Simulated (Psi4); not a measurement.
**MN15/def2-SVPD (core potential, sweep point 2) run of BiH2F (SMILES [H][Bi]([H])[F])**

Aim: the vertical ionisation energy of BiH2F at MN15/def2-SVPD (core potential, sweep point 2), from 2 runs. 

The calculation is run with Psi4 1.11.

## 1. The system as given

BiH2F has 4 atoms, charge 0, and is taken as a singlet. As SMILES, `[H][Bi]([H])[F]`. The shape comes from GFN2-xTB, which is rough for such elements, and wasn't checked as a minimum.

Bond lengths: Bi1–F4 2.086 Å, Bi1–H2 1.769 Å, Bi1–H3 1.768 Å. Angles: H2–Bi1–F4 90.5°, H3–Bi1–F4 90.5°, H2–Bi1–H3 87.9°.

## 2. The energy at MN15/def2-SVPD (core potential, sweep point 2)

File job.inp:

```
memory 1.6 GB

molecule m {
  0 1
  Bi     0.05744767     0.12526994     1.53912524
  H      2.76508506     0.08704079    -0.41953810
  H     -1.21035069     2.47998208    -0.46404115
  F     -1.61218205    -2.69229281    -0.65554599
  units au
  symmetry c1
}

set globals {
  basis                def2-SVPD
  reference            rks
  puream               true
  scf_type             pk
  dft_radial_points    99
  dft_spherical_points 590
}

e, wfn = energy('mn15', return_wfn=True)
print_variables()
```

Run with:

```bash
$ psi4 -n 1 job.inp job.out
```

job.out:

```text
[...]
    !!!  WARNING: ECP capability is in beta. Please check occupations closely.  !!!
[...]
  Running in c1 symmetry.
[...]
  Nuclear repulsion =   69.954017730922374
[...]
  Multiplicity = 1
[...]
  Nalpha       = 17
  Nbeta        = 17
[...]
    Number of basis functions: 71
[...]
   @RKS iter   1:  -314.88058736131410   -1.64473e+00   8.65528e-03 ADIIS/DIIS
[...]
   @RKS iter   8:  -315.06561996815714   -4.85978e-08   6.28869e-07 DIIS
[...]
    Orbital Energies [Eh]
    ---------------------
    Doubly Occupied:
       1A    -24.216145     2A     -5.879203     3A     -3.669496
       4A     -3.662985     5A     -3.659295     6A     -1.148813
       7A     -1.115649     8A     -1.112431     9A     -1.111049
      10A     -1.106264    11A     -1.072845    12A     -0.688407
      13A     -0.430057    14A     -0.422623    15A     -0.415201
      16A     -0.359119    17A     -0.327611
[...]
  @RKS Final Energy:  -315.06561996815714
   => Energetics <=
    Nuclear Repulsion Energy =             69.9540177309223736
    One-Electron Energy =                -652.9825432307292203
    Two-Electron Energy =                 283.9627276194214573
    DFT Exchange-Correlation Energy =     -15.9998220877717703
    Empirical Dispersion Energy =           0.0000000000000000
    VV10 Nonlocal Energy =                  0.0000000000000000
    Total Energy =                       -315.0656199681571366
[...]
 Multipole Moments:
 ------------------------------------------------------------------------------------
     Multipole            Electronic (a.u.)      Nuclear  (a.u.)        Total (a.u.)
 ------------------------------------------------------------------------------------
 L = 1.  Multiply by 2.5417464519 to convert [e a0] to [Debye]
 Dipole X            :          9.6688270           -9.1121442            0.5566828
 Dipole Y            :         16.4210958          -15.4735043            0.9475915
 Dipole Z            :         18.0905280          -16.9598178            1.1307102
 Magnitude           :                                                    1.5768104
[...]
```

Run time: 11 s. Hardware: 1 thread of Intel Xeon Platinum 8488C (Sapphire Rapids), shared host; peak memory 0.8 GiB.

## 3. The doublet cation

File bifh2.inp:

```
memory 1.6 GB

molecule molecule1 {
  1 2
  Bi     0.05744767     0.12526994     1.53912524
  H      2.76508506     0.08704079    -0.41953810
  H     -1.21035069     2.47998208    -0.46404115
  F     -1.61218205    -2.69229281    -0.65554599
  units bohr
  symmetry c1
}

set reference uks
set puream true
set scf_type pk
set dft_radial_points 99
set dft_spherical_points 590
set maxiter 150

result, w = energy("mn15/def2-SVPD", return_wfn=True)
```

Run with:

```bash
$ psi4 bifh2.inp bifh2.out -n 1
```

bifh2.out:

```text
[...]
    !!!  WARNING: ECP capability is in beta. Please check occupations closely.  !!!
[...]
  Running in c1 symmetry.
[...]
  Nuclear repulsion =   69.954017730922374
[...]
  Multiplicity = 2
[...]
  Nalpha       = 17
  Nbeta        = 16
[...]
    Number of basis functions: 71
[...]
   @UKS iter   1:  -314.56162559194814   -1.32577e+00   7.04718e-03 DIIS/ADIIS
[...]
   @UKS iter  11:  -314.67084653952327   -1.51559e-07   8.22948e-07 DIIS
[...]
   @S^2 Observed:                7.574266441E-01
[...]
    Orbital Energies [Eh]
    ---------------------
    Alpha Occupied:
       1A    -24.485074     2A     -6.165769     3A     -3.953556
       4A     -3.952144     5A     -3.946740     6A     -1.424282
       7A     -1.401790     8A     -1.400795     9A     -1.395592
      10A     -1.395024    11A     -1.340799    12A     -0.966496
      13A     -0.693151    14A     -0.677833    15A     -0.673095
      16A     -0.625422    17A     -0.609074
    Alpha Virtual:
      18A     -0.294307    19A     -0.235315    20A     -0.207780
      21A     -0.092347    22A     -0.061613    23A     -0.059290
      24A     -0.052097    25A     -0.002750    26A      0.004386
[...]
  @UKS Final Energy:  -314.67084653952327
   => Energetics <=
    Nuclear Repulsion Energy =             69.9540177309223736
    One-Electron Energy =                -643.6832340180292249
    Two-Electron Energy =                 274.8681694955855619
    DFT Exchange-Correlation Energy =     -15.8097997480019679
    Empirical Dispersion Energy =           0.0000000000000000
    VV10 Nonlocal Energy =                  0.0000000000000000
    Total Energy =                       -314.6708465395232679
[...]
 Multipole Moments:
 ------------------------------------------------------------------------------------
     Multipole            Electronic (a.u.)      Nuclear  (a.u.)        Total (a.u.)
 ------------------------------------------------------------------------------------
 L = 1.  Multiply by 2.5417464519 to convert [e a0] to [Debye]
 Dipole X            :          9.7790159           -9.1121442            0.6668717
 Dipole Y            :         16.5949213          -15.4735043            1.1214170
 Dipole Z            :         17.6109532          -16.9598178            0.6511354
 Magnitude           :                                                    1.4581740
[...]
```

It took 23 s on 1 thread of Intel Xeon Platinum 8488C (Sapphire Rapids), shared host; peak memory 0.8 GiB.

## 4. What came out

At MN15/def2-SVPD (core potential, sweep point 2):

```
                                          quantity          value
                       singlet BiH2F: total energy  -315.06562 Eh
                      singlet BiH2F: dipole moment         4.01 D
                        singlet BiH2F: HOMO energy       -8.91 eV
                        singlet BiH2F: LUMO energy       -1.48 eV
                      singlet BiH2F: HOMO–LUMO gap        7.44 eV
                      doublet cation: total energy  -314.67085 Eh
doublet cation: HOMO energy (highest over α and β)      -16.36 eV
 doublet cation: LUMO energy (lowest over α and β)      -12.58 eV
                              doublet cation: ⟨S²⟩          0.757
vertical ionisation energy (to the doublet cation)      10.742 eV
```

What this shows: Removing an electron at fixed nuclei costs 10.74 eV (1036 kJ/mol). −ε(HOMO) before ionisation, 8.91 eV, is 1.83 eV below this ionisation energy.
